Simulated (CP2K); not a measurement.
**CH3FOSi (SMILES CO[Si]F): GFN1-xTB**

Aim: the vertical electron affinity of CH3FOSi at GFN1-xTB, from 2 runs. 

The results are computed with CP2K 2026.2.

2 further runs of the same task are left out: 2 set aside as unsound or not needed.

**1. The structure to begin with**

CH3FOSi has 7 atoms, charge 0, and is taken as a singlet. As SMILES, `CO[Si]F`. The shape is that of a PBE0-D4/def2-TZVP optimisation. This is one conformer, not always the lowest.

Bond lengths: C1–O2 1.415 Å, O2–Si3 1.628 Å, Si3–F4 1.622 Å, C1–H5 1.092 Å, C1–H6 1.092 Å, C1–H7 1.092 Å. Angles: C1–O2–Si3 132.8°, O2–Si3–F4 102.4°, O2–C1–H5 111.5°, O2–C1–H6 108.9°, O2–C1–H7 108.9°, H5–C1–H6 109.4°, H5–C1–H7 109.4°, H6–C1–H7 108.7°.

**2. A single-point energy at GFN1-xTB**

Contents of calc.inp:

```
&force_eval
 method QUICKSTEP
 &dft
  &qs
   method XTB
   eps_default 1.0E-10
   &xtb
    gfn_type 1
    check_atomic_charges F
   &end xtb
  &end qs
  # isolated system
  &poisson
   periodic NONE
   poisson_solver ANALYTIC
  &end poisson
  # SCF settings
  &scf
   scf_guess ATOMIC
   eps_scf 1.0E-07
   max_scf 150
   &diagonalization
    algorithm STANDARD
   &end diagonalization
   &mixing
    method BROYDEN_MIXING
    alpha 0.2
    nbuffer 8
   &end mixing
  &end scf
  &print
   &moments
    periodic F
    reference COM
    max_moment 1
   &end moments
   &mo ON
    energies T
    occupation_numbers T
    ndigits 6
    &each
     qs_scf 0
    &end each
    add_last NUMERIC
   &end mo
   &hirshfeld OFF
   &end hirshfeld
  &end print
 &end dft
 &subsys
  &cell
   abc 18.8 18.3 19.2
   periodic NONE
  &end cell
  &coord
   UNIT bohr
   C     -0.9516661     0.4291568     1.1168281
   O      1.2436288     1.2664944    -0.1613826
   Si     2.9309652     0.0538572    -2.4296209
   F      1.4651047    -2.5747518    -3.0071212
   H     -1.5911494    -1.3985863     0.4040234
   H     -0.5329028     0.2700419     3.1305203
   H     -2.4485181     1.8252865     0.8607702
  &end coord
  &topology
   &center_coordinates
   &end center_coordinates
  &end topology
 &end subsys
&end force_eval

&global
 project calc
 run_type ENERGY
 print_level MEDIUM
&end global
```

Launch:

```
$ OMP_NUM_THREADS=1 cp2k.psmp calc.inp > calc.out
```

The program printed:

```text
CP2K| version string:                                       CP2K version 2026.2
[...]
 GLOBAL| Method name                                                        CP2K
[...]
 GLOBAL| Run type                                                         ENERGY
[...]
                             - Atoms:                                          7
[...]
                             - Spherical basis functions:                     27
[...]
 Number of electrons:                                                         24
[...]
     1 NoMix/Diag. 0.20E+00    0.0     0.79287480       -15.3840473272 -1.54E+01
[...]
    87 Broy./Diag. 0.20E+00    0.0     0.00000007       -15.5286715863 -4.31E-08
  *** SCF run converged in    87 steps ***
[...]
 TB_DIPOLE| Moment [Debye]          0.43033154       0.72546099       0.13657142
 TB_DIPOLE| Derivative [a.u.]       0.00000000       0.00000000       0.00000000
[...]
 ENERGY| Total FORCE_EVAL ( QS ) energy [hartree]            -15.528671586259506
[...]
```

Wall time 1.6 s (1 thread of Intel Xeon Platinum 8259CL at 2.50GHz (Skylake/Cascade Lake), shared host); peak memory 0.19 GiB.

**3. The doublet anion, same level**

Contents of run.inp:

```
&GLOBAL
   PROJECT_NAME run
   RUN_TYPE ENERGY
   PRINT_LEVEL MEDIUM
&END GLOBAL

&FORCE_EVAL
   METHOD QS
   &DFT
      CHARGE -1
      MULTIPLICITY 2
      SPIN_POLARIZED T
      &QS
         METHOD XTB
         EPS_DEFAULT 1.0E-10
         &XTB
            GFN_TYPE 1
            CHECK_ATOMIC_CHARGES F
         &END XTB
      &END QS
      &POISSON
         PERIODIC NONE
         POISSON_SOLVER ANALYTIC
      &END POISSON
      &SCF
         SCF_GUESS ATOMIC
         EPS_SCF 1.0E-07
         MAX_SCF 100
         &DIAGONALIZATION
            ALGORITHM STANDARD
         &END DIAGONALIZATION
         &MIXING
            METHOD BROYDEN_MIXING
            ALPHA 0.2
            NBUFFER 8
         &END MIXING
      &END SCF
      &PRINT
         &MOMENTS
            PERIODIC F
            REFERENCE COM
            MAX_MOMENT 1
         &END MOMENTS
         &MO ON
            ENERGIES T
            OCCUPATION_NUMBERS T
            NDIGITS 6
            &EACH
               QS_SCF 0
            &END EACH
            ADD_LAST NUMERIC
         &END MO
         &HIRSHFELD OFF
         &END HIRSHFELD
      &END PRINT
   &END DFT
   &SUBSYS
      &CELL
         ABC 18.8 18.3 19.2
         PERIODIC NONE
      &END CELL
      &COORD
         UNIT bohr
         C     -0.9516661     0.4291568     1.1168281
         O      1.2436288     1.2664944    -0.1613826
         Si     2.9309652     0.0538572    -2.4296209
         F      1.4651047    -2.5747518    -3.0071212
         H     -1.5911494    -1.3985863     0.4040234
         H     -0.5329028     0.2700419     3.1305203
         H     -2.4485181     1.8252865     0.8607702
      &END COORD
      &TOPOLOGY
         &CENTER_COORDINATES
         &END CENTER_COORDINATES
      &END TOPOLOGY
   &END SUBSYS
&END FORCE_EVAL
```

Launch:

```
$ OMP_NUM_THREADS=1 cp2k.psmp -i run.inp -o run.out
```

The program printed:

```text
CP2K| version string:                                       CP2K version 2026.2
[...]
 GLOBAL| Method name                                                        CP2K
[...]
 GLOBAL| Run type                                                         ENERGY
[...]
                             - Atoms:                                          7
[...]
                             - Spherical basis functions:                     27
[...]
 Number of electrons:                                                         13
[...]
     1 NoMix/Diag. 0.20E+00    0.0     0.38468493       -15.5005647682 -1.55E+01
[...]
    52 Broy./Diag. 0.20E+00    0.0     0.00000009       -15.6376512287 -9.77E-07
  *** SCF run converged in    52 steps ***
[...]
 TB_DIPOLE| Moment [Debye]         -2.62320054      -0.20863510       2.07603415
 TB_DIPOLE| Derivative [a.u.]       0.00000000       0.00000000       0.00000000
[...]
 ENERGY| Total FORCE_EVAL ( QS ) energy [hartree]            -15.637651228702877
[...]
```

It took 1.4 s on 1 thread of Intel Xeon Platinum 8259CL at 2.50GHz (Skylake/Cascade Lake), shared host; peak memory 0.2 GiB.

**4. What came out**

Level: GFN1-xTB.

| quantity | value |
| --- | --- |
| singlet CH3FOSi: total energy | -15.52867 Eh |
| singlet CH3FOSi: dipole moment (from atomic charges alone) | 0.85 D |
| singlet CH3FOSi: HOMO energy | -10.39 eV |
| singlet CH3FOSi: dispersion energy | -4.50 kJ/mol |
| doublet anion: total energy | -15.63765 Eh |
| doublet anion: HOMO energy (highest over α and β) | -1.34 eV |
| doublet anion: dispersion energy | -4.50 kJ/mol |
| vertical electron affinity (to the doublet anion) | 2.965 eV |

What this shows: At fixed nuclei the extra electron is bound by 2.97 eV (68 kcal/mol). A minimal valence basis can't be trusted even for the sign of an electron affinity. xTB total energies overstate such differences by several eV unless an empirical shift is taken off; none is applied here. The dipole (singlet CH3FOSi) comes from point charges on the atoms alone, without atomic dipoles, so it is partial.
